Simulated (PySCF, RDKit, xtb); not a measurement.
# Solving [InSi2H6]+, step by step, part 2 of 3

Given the formula [InSi2H6]+ (charge +1) and nothing else, which arrangement of the atoms is the most stable in the gas at 1000 K, and what are its properties?

xtb, the unnamed code and PySCF; isolated molecules. Earlier steps stand in the parts before.

## (5) Relaxing the best candidates

3 candidates are relaxed at B3LYP-D3(BJ)/def2-SVP (chosen among the lowest in one piece). The first, c184a:

mol.xyz reads:

```xyz
9

In    -1.508765     0.407118     0.610227
Si    -3.379169    -1.293522    -0.535210
Si     0.366509     2.114193     1.739658
H     -3.445879    -0.921371    -1.965857
H     -2.870610    -2.668048    -0.333212
H     -4.658936    -1.055265     0.170384
H      0.350029     3.337289     0.905424
H     -0.078040     2.370246     3.127167
H      1.664771     1.407021     1.681929
```

calc.py reads:

```python
# [SiH3][In+][SiH3]
from pyscf import gto, dft
from pyscf.geomopt.geometric_solver import kernel as optimise

molecule = gto.M(
    atom='mol.xyz',
    verbose=3,
    max_memory=3720,
    spin=0,
    charge=1,
    ecp={'In': 'def2-svp'},
    basis='def2-svp',
)

calc0 = dft.RKS(molecule, xc='b3lyp')
calc0 = calc0.density_fit(auxbasis='def2-universal-jkfit')
calc0.conv_tol = 1e-09
calc0.max_cycle = 100
calc0.disp = 'd3bj'
calc0.grids.level = 3
converged, mol_eq = optimise(calc0, maxsteps=120, convergence_set='GAU')
print('converged:', converged)
print(mol_eq.tostring())

calc0.reset(mol_eq)
molecule = mol_eq
calc0.kernel()
if not calc0.converged:
    calc0 = calc0.newton().run(calc0.mo_coeff, calc0.mo_occ)
e_tot = calc0.e_tot
print('Final energy', e_tot)
```

Run with:

```
$ OMP_NUM_THREADS=2 python calc.py
```

Log:

```text
#|     Arguments passed to driver run_optimizer():      |#
convergence_set           GAU
maxiter                   120
----------------------------------------------------------
Custom engine selected.
Bonds will be generated from interatomic distances less than 1.20 times sum of covalent radii
27 internal coordinates being used (instead of 27 Cartesians)
Internal coordinate system (atoms numbered from 1):
Distance 1-2
Distance 1-3
Distance 2-4
Distance 2-5
Distance 2-6
Distance 3-7
Distance 3-8
Distance 3-9
Angle 1-2-4
Angle 1-2-5
Angle 1-2-6
Angle 4-2-5
Angle 4-2-6
Angle 5-2-6
Angle 1-3-7
Angle 1-3-8
Angle 1-3-9
Angle 7-3-8
Angle 7-3-9
Angle 8-3-9
LinearAngleX 2-1-3
LinearAngleY 2-1-3
Dihedral 4-2-3-7
Dihedral 4-2-3-8
Dihedral 4-2-3-9
Dihedral 5-2-3-7
Dihedral 5-2-3-8
Dihedral 5-2-3-9
Dihedral 6-2-3-7
Dihedral 6-2-3-8
Dihedral 6-2-3-9
Translation-X 1-9
Translation-Y 1-9
Translation-Z 1-9
Rotation-A 1-9
Rotation-B 1-9
Rotation-C 1-9
> ===== Optimization Info: ====
> Job type: Energy minimization
> Maximum number of optimization cycles: 120
> Initial / maximum trust radius (Angstrom): 0.100 / 0.300
> Convergence Criteria:
> Will converge when all 5 criteria are reached:
>  |Delta-E| < 1.00e-06
>  RMS-Grad  < 3.00e-04
>  Max-Grad  < 4.50e-04
>  RMS-Disp  < 1.20e-03
>  Max-Disp  < 1.80e-03
> === End Optimization Info ===

Geometry optimization cycle 1
Cartesian coordinates (Angstrom)
 Atom        New coordinates             dX        dY        dZ
  In  -1.508765   0.407118   0.610227    0.000000  0.000000  0.000000
  Si  -3.379169  -1.293522  -0.535210    0.000000  0.000000  0.000000
  Si   0.366509   2.114193   1.739658    0.000000  0.000000  0.000000
   H  -3.445879  -0.921371  -1.965857    0.000000  0.000000  0.000000
   H  -2.870610  -2.668048  -0.333212    0.000000  0.000000  0.000000
   H  -4.658936  -1.055265   0.170384    0.000000  0.000000  0.000000
   H   0.350029   3.337289   0.905424    0.000000  0.000000  0.000000
   H  -0.078040   2.370246   3.127167    0.000000  0.000000  0.000000
   H   1.664771   1.407021   1.681929    0.000000  0.000000  0.000000

WARN: Mole.unit (angstrom) is changed to Bohr

converged SCF energy = -772.403980829263
--------------- DFRKS_Scanner gradients ---------------
         x                y                z
0 In    -0.0000025927     0.0000585028    -0.0001155081
1 Si    -0.0042476338    -0.0042342375    -0.0027829033
2 Si     0.0047684550     0.0038411482     0.0032461326
3 H    -0.0014133552    -0.0020176915     0.0014461685
4 H    -0.0025028584     0.0009459538    -0.0013621853
5 H     0.0001717250    -0.0018889919    -0.0020800086
6 H     0.0014449903    -0.0004245340     0.0020578963
7 H     0.0024040367     0.0010554384    -0.0014716562
8 H    -0.0006205781     0.0026712729     0.0010582078
----------------------------------------------
cycle 1: E = -772.403980829  dE = -772.404  norm(grad) = 0.011877
Step    0 : Gradient = 3.959e-03/6.930e-03 (rms/max) Energy = -772.4039808293
Hessian Eigenvalues: 2.30000e-02 5.00000e-02 5.00000e-02 ... 1.78054e-01 2.41776e-01 2.42244e-01

Geometry optimization cycle 2
Cartesian coordinates (Angstrom)
 Atom        New coordinates             dX        dY        dZ
  In  -1.508782   0.407293   0.609221   -0.000017  0.000175 -0.001006
  Si  -3.320688  -1.240992  -0.500282    0.058481  0.052530  0.034928
  Si   0.307467   2.061884   1.703341   -0.059042 -0.052309 -0.036317
   H  -3.368684  -0.847587  -1.931156    0.077195  0.073784  0.034701
   H  -2.785961  -2.608710  -0.282257    0.084649  0.059338  0.050955
   H  -4.588604  -0.979574   0.226415    0.070332  0.075691  0.056031
   H   0.272460   3.277566   0.851693   -0.077569 -0.059723 -0.053731
   H  -0.163488   2.299213   3.090999   -0.085448 -0.071033 -0.036168
   H   1.596038   1.328088   1.632805   -0.068733 -0.078933 -0.049124
converged SCF energy = -772.407256938742
--------------- DFRKS_Scanner gradients ---------------
         x                y                z
0 In    -0.0000166835     0.0000260096    -0.0000823073
1 Si    -0.0027365995    -0.0024380676    -0.0015635006
2 Si     0.0028628545     0.0024324464     0.0018044711
3 H    -0.0001515300    -0.0001199010    -0.0001417840
4 H    -0.0001898112    -0.0002032447    -0.0001280008
5 H    -0.0002729955    -0.0002256558    -0.0001542525
6 H     0.0000850169     0.0001395934     0.0000225480
7 H     0.0002082996     0.0002138135     0.0001258576
8 H     0.0002123314     0.0001808412     0.0001127981
----------------------------------------------
cycle 2: E = -772.407256939  dE = -0.00327611  norm(grad) = 0.00581183
Step    1 : Displace = 1.023e-01/1.177e-01 (rms/max) Trust = 1.000e-01 (=) Grad = 1.937e-03/4.168e-03 (rms/max) E (change) = -772.4072569387 (-3.276e-03) Quality = 1.139
Hessian Eigenvalues: 2.30000e-02 4.25383e-02 5.00000e-02 ... 1.81672e-01 2.41778e-01 2.42245e-01

Geometry optimization cycle 3
Cartesian coordinates (Angstrom)
 Atom        New coordinates             dX        dY        dZ
  In  -1.508493   0.407657   0.607772    0.000288  0.000364 -0.001450
  Si  -3.278740  -1.204141  -0.475523    0.041948  0.036851  0.024759
  Si   0.265101   2.024943   1.677346   -0.042366 -0.036942 -0.025995
   H  -3.325353  -0.809090  -1.905316    0.043331  0.038497  0.025839
   H  -2.739579  -2.568807  -0.253716    0.046383  0.039902  0.028541
   H  -4.541768  -0.937085   0.256275    0.046837  0.042488  0.029860
   H   0.229723   3.240018   0.825896   -0.042737 -0.037547 -0.025797
   H  -0.211405   2.256613   3.063469   -0.047917 -0.042600 -0.027530
   H   1.550166   1.286289   1.605151   -0.045871 -0.041799 -0.027654
converged SCF energy = -772.407689671251
--------------- DFRKS_Scanner gradients ---------------
         x                y                z
0 In    -0.0000032875     0.0000055334     0.0000005187
1 Si     0.0000872784     0.0001295409     0.0001026023
2 Si    -0.0000791789    -0.0001670648    -0.0000238431
3 H     0.0002828489     0.0002291679     0.0002544879
4 H     0.0002295739     0.0003378860     0.0001308801
5 H     0.0003333719     0.0002025299     0.0000830962
6 H    -0.0002907370    -0.0003305879    -0.0001343966
7 H    -0.0002194492    -0.0002306498    -0.0002583828
8 H    -0.0003403670    -0.0001709853    -0.0001584753
----------------------------------------------
cycle 3: E = -772.407689671  dE = -0.000432733  norm(grad) = 0.00107715
Step    2 : Displace = 6.185e-02/7.011e-02 (rms/max) Trust = 1.414e-01 (+) Grad = 3.591e-04/4.603e-04 (rms/max) E (change) = -772.4076896713 (-4.327e-04) Quality = 0.743
Hessian Eigenvalues: 2.30000e-02 4.99693e-02 5.00000e-02 ... 1.81681e-01 2.41789e-01 2.42247e-01

Geometry optimization cycle 4
Cartesian coordinates (Angstrom)
 Atom        New coordinates             dX        dY        dZ
  In  -1.508366   0.407863   0.607167    0.000128  0.000206 -0.000604
  Si  -3.287446  -1.212503  -0.480920   -0.008706 -0.008362 -0.005396
  Si   0.273837   2.033317   1.682640    0.008736  0.008375  0.005294
   H  -3.337856  -0.821089  -1.912154   -0.012503 -0.011999 -0.006838
   H  -2.751738  -2.579427  -0.260846   -0.012159 -0.010619 -0.007130
   H  -4.552831  -0.948239   0.248975   -0.011063 -0.011154 -0.007300
   H   0.242203   3.251124   0.834056    0.012481  0.011106  0.008159
   H  -0.199590   2.267258   3.070044    0.011814  0.010645  0.006575
   H   1.561440   1.297750   1.612608    0.011274  0.011461  0.007457
converged SCF energy = -772.407734423865
--------------- DFRKS_Scanner gradients ---------------
         x                y                z
0 In    -0.0000097030    -0.0000038672     0.0000078505
1 Si    -0.0002836381    -0.0002097379    -0.0001300397
2 Si     0.0002955209     0.0001941058     0.0001937653
3 H     0.0000711198     0.0000715451     0.0000165480
4 H     0.0000651363     0.0000395742     0.0000231764
5 H     0.0000305151     0.0000388162     0.0000172241
6 H    -0.0000820818    -0.0000539103    -0.0000675177
7 H    -0.0000511571    -0.0000273692    -0.0000242658
8 H    -0.0000355217    -0.0000437590    -0.0000399203
----------------------------------------------
cycle 4: E = -772.407734424  dE = -4.47526e-05  norm(grad) = 0.000588672
Step    3 : Displace = 1.586e-02/1.870e-02 (rms/max) Trust = 1.414e-01 (=) Grad = 1.962e-04/4.032e-04 (rms/max) E (change) = -772.4077344239 (-4.475e-05) Quality = 0.973
Hessian Eigenvalues: 2.29998e-02 4.99597e-02 5.00000e-02 ... 1.81809e-01 2.41684e-01 2.42209e-01

Geometry optimization cycle 5
Cartesian coordinates (Angstrom)
 Atom        New coordinates             dX        dY        dZ
  In  -1.508153   0.408180   0.606270    0.000213  0.000317 -0.000897
  Si  -3.286276  -1.212117  -0.480413    0.001170  0.000386  0.000507
  Si   0.272658   2.032916   1.681883   -0.001178 -0.000402 -0.000757
   H  -3.338524  -0.822451  -1.912095   -0.000668 -0.001362  0.000059
   H  -2.751501  -2.579464  -0.260388    0.000237 -0.000037  0.000458
   H  -4.551826  -0.948253   0.249476    0.001005 -0.000014  0.000501
   H   0.242830   3.251929   0.834913    0.000627  0.000805  0.000857
   H  -0.200353   2.266750   3.069513   -0.000763 -0.000508 -0.000531
   H   1.560778   1.298044   1.612719   -0.000662  0.000294  0.000112
converged SCF energy = -772.407735918233
--------------- DFRKS_Scanner gradients ---------------
         x                y                z
0 In    -0.0000068483    -0.0000070151     0.0000221706
1 Si    -0.0000979595    -0.0000512827    -0.0000343811
2 Si     0.0001005105     0.0000397903     0.0000670632
3 H     0.0000301329     0.0000318878     0.0000029629
4 H     0.0000247224     0.0000150876     0.0000006995
5 H     0.0000053828     0.0000115732    -0.0000019511
6 H    -0.0000333688    -0.0000231922    -0.0000315694
7 H    -0.0000140785    -0.0000012400    -0.0000101632
8 H    -0.0000084637    -0.0000104421    -0.0000175245
----------------------------------------------
cycle 5: E = -772.407735918  dE = -1.49437e-06  norm(grad) = 0.000191199
Step    4 : Displace = 1.102e-03/1.508e-03 (rms/max) Trust = 2.000e-01 (+) Grad = 6.373e-05/1.272e-04 (rms/max) E (change) = -772.4077359182 (-1.494e-06) Quality = 1.292
Hessian Eigenvalues: 2.29815e-02 4.45324e-02 5.00000e-02 ... 1.81394e-01 2.40777e-01 2.42125e-01

Geometry optimization cycle 6
Cartesian coordinates (Angstrom)
 Atom        New coordinates             dX        dY        dZ
  In  -1.507833   0.408670   0.604869    0.000319  0.000490 -0.001402
  Si  -3.285406  -1.212378  -0.480141    0.000870 -0.000261  0.000271
  Si   0.271816   2.033131   1.681334   -0.000843  0.000216 -0.000549
   H  -3.339518  -0.824499  -1.912251   -0.000995 -0.002048 -0.000156
   H  -2.751093  -2.579861  -0.259679    0.000408 -0.000397  0.000709
   H  -4.550759  -0.948523   0.250191    0.001066 -0.000270  0.000715
   H   0.243608   3.253301   0.835961    0.000778  0.001372  0.001048
   H  -0.201406   2.266252   3.069062   -0.001053 -0.000498 -0.000451
   H   1.560220   1.298589   1.612982   -0.000558  0.000545  0.000263
converged SCF energy = -772.407736295953
--------------- DFRKS_Scanner gradients ---------------
         x                y                z
0 In    -0.0000067995    -0.0000113827     0.0000288625
1 Si     0.0000146265     0.0000361150     0.0000154239
2 Si    -0.0000157827    -0.0000387533    -0.0000113598
3 H    -0.0000001742     0.0000039431    -0.0000047917
4 H    -0.0000053159    -0.0000010975    -0.0000133985
5 H    -0.0000101799    -0.0000051430    -0.0000123647
6 H     0.0000033083    -0.0000009524    -0.0000041189
7 H     0.0000110730     0.0000131973     0.0000007437
8 H     0.0000089945     0.0000087869    -0.0000009276
----------------------------------------------
cycle 6: E = -772.407736296  dE = -3.7772e-07  norm(grad) = 7.52365e-05
Step    5 : Displace = 1.266e-03/2.135e-03 (rms/max) Trust = 2.828e-01 (+) Grad = 2.508e-05/4.336e-05 (rms/max) E (change) = -772.4077362960 (-3.777e-07) Quality = 1.006
Hessian Eigenvalues: 2.28051e-02 3.16774e-02 5.00000e-02 ... 1.81636e-01 2.41640e-01 2.42550e-01

Geometry optimization cycle 7
Cartesian coordinates (Angstrom)
 Atom        New coordinates             dX        dY        dZ
  In  -1.507542   0.409110   0.603634    0.000291  0.000440 -0.001235
  Si  -3.284912  -1.212914  -0.480029    0.000494 -0.000536  0.000112
  Si   0.271368   2.033594   1.681048   -0.000448  0.000463 -0.000286
   H  -3.340145  -0.826161  -1.912392   -0.000627 -0.001661 -0.000141
   H  -2.750451  -2.580235  -0.258901    0.000642 -0.000373  0.000777
   H  -4.549894  -0.948802   0.250888    0.000865 -0.000278  0.000697
   H   0.243911   3.254392   0.836580    0.000303  0.001091  0.000619
   H  -0.202480   2.265843   3.068726   -0.001074 -0.000409 -0.000336
   H   1.559800   1.299033   1.613143   -0.000420  0.000444  0.000161
converged SCF energy = -772.40773642412
--------------- DFRKS_Scanner gradients ---------------
         x                y                z
0 In    -0.0000054478    -0.0000110441     0.0000271678
1 Si     0.0000388567     0.0000471407     0.0000211790
2 Si    -0.0000412791    -0.0000449571    -0.0000294727
3 H    -0.0000085461    -0.0000020473    -0.0000057730
4 H    -0.0000131459    -0.0000041164    -0.0000145187
5 H    -0.0000114116    -0.0000061111    -0.0000113492
6 H     0.0000138221     0.0000046929     0.0000041100
7 H     0.0000153434     0.0000121261     0.0000039121
8 H     0.0000112829     0.0000085758     0.0000035035
----------------------------------------------
cycle 7: E = -772.407736424  dE = -1.28168e-07  norm(grad) = 0.00010636
Step    6 : Displace = 9.643e-04/1.456e-03 (rms/max) Trust = 3.000e-01 (+) Grad = 3.545e-05/6.778e-05 (rms/max) E (change) = -772.4077364241 (-1.282e-07) Quality = 1.170
Hessian Eigenvalues: 2.28051e-02 3.16774e-02 5.00000e-02 ... 1.81636e-01 2.41640e-01 2.42550e-01
Converged! =D

converged: True
In         -1.50754248        0.40911042        0.60363359
Si         -3.28491244       -1.21291401       -0.48002941
Si          0.27136756        2.03359361        1.68104798
H          -3.34014527       -0.82616057       -1.91239182
H          -2.75045072       -2.58023472       -0.25890129
H          -4.54989413       -0.94880181        0.25088759
H           0.24391129        3.25439174        0.83658005
H          -0.20247964        2.26584319        3.06872626
H           1.55980014        1.29903307        1.61314284
converged SCF energy = -772.407736424176
Final energy -772.407736424176
```

Run time: 40 s. Hardware: 2 threads of Arm Neoverse V2, shared host; peak memory 0.91 GiB.

Energy change by step (eV): 0.0000, -0.0891, -0.1009, -0.1021, -0.1022, -0.1022, -0.1022.

After the run. Bond lengths: In1–Si2 2.639 Å, In1–Si3 2.639 Å, Si2–H4 1.485 Å, Si2–H5 1.485 Å, Si2–H6 1.485 Å, Si3–H7 1.485 Å, Si3–H8 1.485 Å, Si3–H9 1.485 Å. Some angles: Si2–In1–Si3 179.9°, In1–Si2–H4 105.1°, In1–Si2–H5 105.2°, In1–Si2–H6 105.2°, In1–Si3–H7 105.2°, In1–Si3–H8 105.2°, In1–Si3–H9 105.2°, H4–Si2–H5 113.4°, H4–Si2–H6 113.4°, H5–Si2–H6 113.4°.

## (6) After refinement

```csv
label,spin,r2SCAN-D4/def2-SVP (kcal/mol),"B3LYP-D3(BJ)/def2-SVP, relaxed (kcal/mol)",time,note
c184a,singlet,0.0,0.0,40 s,
c592a,singlet,47.8,0.0,2 min,same minimum as c184a
c163a,singlet,15.7,9.5,90 s,
```

c184a: Bond lengths: In1–Si2 2.639 Å, In1–Si3 2.639 Å, Si2–H4 1.485 Å, Si2–H5 1.485 Å, Si2–H6 1.485 Å, Si3–H7 1.485 Å, Si3–H8 1.485 Å, Si3–H9 1.485 Å. Some angles: Si2–In1–Si3 179.9°, In1–Si2–H4 105.1°, In1–Si2–H5 105.2°, In1–Si2–H6 105.2°, In1–Si3–H7 105.2°, In1–Si3–H8 105.2°, In1–Si3–H9 105.2°, H4–Si2–H5 113.4°, H4–Si2–H6 113.4°, H5–Si2–H6 113.4°.

c592a: Bond lengths: In1–Si2 2.639 Å, In1–Si3 2.639 Å, Si2–H4 1.485 Å, Si2–H5 1.485 Å, Si2–H6 1.485 Å, Si3–H7 1.485 Å, Si3–H8 1.485 Å, Si3–H9 1.485 Å. Some angles: Si2–In1–Si3 179.8°, In1–Si2–H4 105.2°, In1–Si2–H5 105.1°, In1–Si2–H6 105.2°, In1–Si3–H7 105.2°, In1–Si3–H8 105.2°, In1–Si3–H9 105.1°, H4–Si2–H5 113.4°, H4–Si2–H6 113.4°, H5–Si2–H6 113.4°.

c163a: Bond lengths: In1–Si3 2.611 Å, Si2–Si3 2.369 Å, Si2–H4 1.486 Å, Si2–H5 1.486 Å, Si2–H6 1.485 Å, Si3–H7 1.489 Å, Si3–H8 1.489 Å, In1–H9 1.719 Å. Some angles: In1–Si3–Si2 108.5°, In1–Si3–H7 100.2°, In1–Si3–H8 100.2°, Si2–Si3–H7 117.0°, Si2–Si3–H8 117.0°, Si3–In1–H9 179.6°, Si3–Si2–H4 106.5°, Si3–Si2–H5 106.5°, Si3–Si2–H6 106.5°, H7–Si3–H8 111.1°.

## (7) Harmonic analysis of the finalists

The lowest few go on as finalists. In this search the thermal terms come from GFN2-xTB at its own nearest minimum. The first, c184a:

start.xyz reads:

```xyz
9
c184a
In    -1.507542     0.409110     0.603634
Si    -3.284912    -1.212914    -0.480029
Si     0.271368     2.033594     1.681048
H     -3.340145    -0.826161    -1.912392
H     -2.750451    -2.580235    -0.258901
H     -4.549894    -0.948802     0.250888
H      0.243911     3.254392     0.836580
H     -0.202480     2.265843     3.068726
H      1.559800     1.299033     1.613143
```

Run with:

```
$ xtb start.xyz --gfn 2 --ohess tight --chrg 1
```

Log, cut to the lines that bear on the results:

```text
[...]
         ::                     SUMMARY                     ::
         :::::::::::::::::::::::::::::::::::::::::::::::::::::
         :: total energy              -7.344839745170 Eh    ::
         :: gradient norm              0.000021691664 Eh/a0 ::
         :: HOMO-LUMO gap              1.970524419310 eV    ::
         ::.................................................::
         :: SCC energy                -7.395023776463 Eh    ::
         :: -> isotropic ES            0.096974898453 Eh    ::
         :: -> anisotropic ES         -0.017673936264 Eh    ::
         :: -> anisotropic XC          0.001498366977 Eh    ::
         :: -> dispersion             -0.004093575658 Eh    ::
         :: repulsion energy           0.050184031293 Eh    ::
         :: add. restraining           0.000000000000 Eh    ::
         :: total charge               1.000000000000 e     ::
         :::::::::::::::::::::::::::::::::::::::::::::::::::::
[...]
          | TOTAL ENERGY               -7.344839745145 Eh   |
          | TOTAL ENTHALPY             -7.292352251660 Eh   |
          | TOTAL FREE ENERGY          -7.335431038113 Eh   |
          | GRADIENT NORM               0.000021619425 Eh/α |
[...]
```

## (8) Thermal terms of the finalists

As xtb prints them, at 298.15 K, with its own treatment of low modes (the shares below are weighted at 1000 K all the same):

```csv
label,SMILES,spin,lowest mode (cm⁻¹),zero-point (kcal/mol),G − E (kcal/mol)
c184a,[SiH3][In+][SiH3],singlet,2i,26.8,5.9
c163a,[SiH3][SiH2][InH+],singlet,57,26.0,4.7
```

c184a keeps an imaginary mode, a small one that points to a nearly free motion; the harmonic terms are rough for it.

## (9) Last filter: a higher level

Single points at CCSD(T)/def2-SVP + MP2/def2-TZVPP - MP2/def2-SVP on the refined geometries decide the order.

c184a, CCSD(T)/def2-SVP:

input.py reads:

```python
from pyscf import gto, scf, cc

molecule = gto.M(
    atom='''
In    -1.507542     0.409110     0.603634
Si    -3.284912    -1.212914    -0.480029
Si     0.271368     2.033594     1.681048
H     -3.340145    -0.826161    -1.912392
H     -2.750451    -2.580235    -0.258901
H     -4.549894    -0.948802     0.250888
H      0.243911     3.254392     0.836580
H     -0.202480     2.265843     3.068726
H      1.559800     1.299033     1.613143
''',
    ecp={'In': 'def2-svp'},
    max_memory=3720,
    basis='def2-svp',
    verbose=3,
    spin=0,
    charge=1,
)

myscf = scf.RHF(molecule)
myscf.max_cycle = 100
myscf.conv_tol = 1e-09
myscf.kernel()
if not myscf.converged:
    myscf = myscf.newton().run(myscf.mo_coeff, myscf.mo_occ)

mycc = cc.CCSD(myscf, frozen=14)
mycc.kernel()
e_t = mycc.ccsd_t()
energy = mycc.e_tot + e_t
print('E(%s) = %.9f' % ('CCSD(T)', energy))
```

Run with:

```
$ OMP_NUM_THREADS=2 python input.py
```

Log:

```text
converged SCF energy = -770.153264237032
E(CCSD) = -770.4772071294163  E_corr = -0.3239428923847359
CCSD(T) correction = -0.00916556369331592
E(CCSD(T)) = -770.486372693
```

Wall time 16 s (2 threads of Arm Neoverse V2, shared host); peak memory 0.44 GiB.

## (10) c184a at MP2/def2-TZVPP

job.py reads:

```python
from pyscf import gto, mp

mol = gto.Mole()
mol.atom = '''
In    -1.507542     0.409110     0.603634
Si    -3.284912    -1.212914    -0.480029
Si     0.271368     2.033594     1.681048
H     -3.340145    -0.826161    -1.912392
H     -2.750451    -2.580235    -0.258901
H     -4.549894    -0.948802     0.250888
H      0.243911     3.254392     0.836580
H     -0.202480     2.265843     3.068726
H      1.559800     1.299033     1.613143
'''
mol.verbose = 3
mol.ecp = {'In': 'def2-svp'}
mol.charge = 1
mol.spin = 0
mol.max_memory = 3720
mol.basis = 'def2-tzvpp'
mol.build()

mf = mol.RHF()
mf.conv_tol = 1e-09
mf.max_cycle = 100
mf.kernel()
if not mf.converged:
    mf = mf.newton().run(mf.mo_coeff, mf.mo_occ)

pt = mp.MP2(mf, frozen=14).run()
e_tot = pt.e_tot
print(f'total energy: {e_tot:.8f} hartree')
```

Run with:

```
$ OMP_NUM_THREADS=2 python job.py
```

Log:

```text
converged SCF energy = -770.364750730954
E(RMP2) = -770.876169192008  E_corr = -0.51141846105433
E(SCS-RMP2) = -770.872151985186  E_corr = -0.507401254231878
total energy: -770.87616919 hartree
```

Run time: 14 s. Hardware: 2 threads of Arm Neoverse V2, shared host; peak memory 2.7 GiB.

(Part 2 of 3 ends here.)
